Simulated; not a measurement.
# Ca2Bi: the cost of one run

Program: an electronic-structure code. Level of theory: DFT PBE, scalar-relativistic, plane waves, PAW. These are calculated values, not measurements.

1 further run of the same task is left out (it didn't finish). Runs told in other sessions of the task aren't counted.

## Step 1: The starting structure

The structure is tetragonal, space group I4/mmm (No. 139). Conventional cell: a = 4.720 Å, b = 4.720 Å, c = 16.540 Å, α = 90.00°, β = 90.00°, γ = 90.00°. Ca (site symmetry mmm) is surrounded by 4 Bi at 3.31 Å and 8 Ca at 3.34 to 3.62 Å. Ca (site symmetry 4mm) is surrounded by 5 Bi at 3.21 to 3.37 Å and 4 Ca at 3.62 Å. Bi (site symmetry 4mm) has 9 Ca at 3.21 to 3.37 Å in its first shell of neighbours.

Structure file:

```cif
data_structure
_symmetry_space_group_name_H-M 'P 1'
_symmetry_Int_Tables_number 1
_cell_length_a 8.9181
_cell_length_b 8.9181
_cell_length_c 8.9181
_cell_angle_alpha 149.310
_cell_angle_beta 149.310
_cell_angle_gamma 43.955
_cell_volume 184.24
loop_
_atom_site_label
_atom_site_type_symbol
_atom_site_fract_x
_atom_site_fract_y
_atom_site_fract_z
_atom_site_occupancy
Ca1 Ca 0.50000 0.00000 0.50000 1
Ca2 Ca 0.00000 0.50000 0.50000 1
Ca3 Ca 0.33400 0.33400 0.00000 1
Ca4 Ca 0.66600 0.66600 0.00000 1
Bi1 Bi 0.14000 0.14000 0.00000 1
Bi2 Bi 0.86000 0.86000 0.00000 1
```

The structure comes from the Crystallography Open Database.

(A quick probe on a coarse mesh, which set the mesh and smearing, is not shown.)

## Step 3: Full relaxation

input.yaml

```yaml
crystal:
  lattice:
    - [-2.36, 2.36, 8.27]
    - [2.36, -2.36, 8.27]
    - [2.36, 2.36, -8.27]
  atoms:
    - { symbol: Ca, position: [0.5, 0.0, 0.5] }
    - { symbol: Ca, position: [0.0, 0.5, 0.5] }
    - { symbol: Ca, position: [0.334, 0.334, 0.0] }
    - { symbol: Ca, position: [0.666, 0.666, 0.0] }
    - { symbol: Bi, position: [0.14, 0.14, 0.0] }
    - { symbol: Bi, position: [0.86, 0.86, 0.0] }
basis:
  ecutwfc: 420
kpoints:
  mp_grid: { grid: [10, 10, 10] }
hamiltonian:
  xc: pbe
scf:
  occupations: { method: gaussian, width: 0.1 }
output:
  forces: true
  stress: true
  eigenvalues: true
  write_density: true
  write_potential: true
  elf: true
  volumetric_format: npy
relax:
  adjacent_minimum: "off"
  f_tol: 0.005
  max_steps: 80
  cell: { stress_tol: 0.05 }
```

Run with:

```bash
> dft run input.yaml --threads 1 --pin off --max-ram 3072MiB --backend cpu --events-out ev --progress --plain --runs-dir out
```

What time and memory should one allow on 1 thread of Intel Xeon Platinum 8559C (Emerald Rapids), shared host?

About 2.3 min, with a peak of 0.89 GiB.
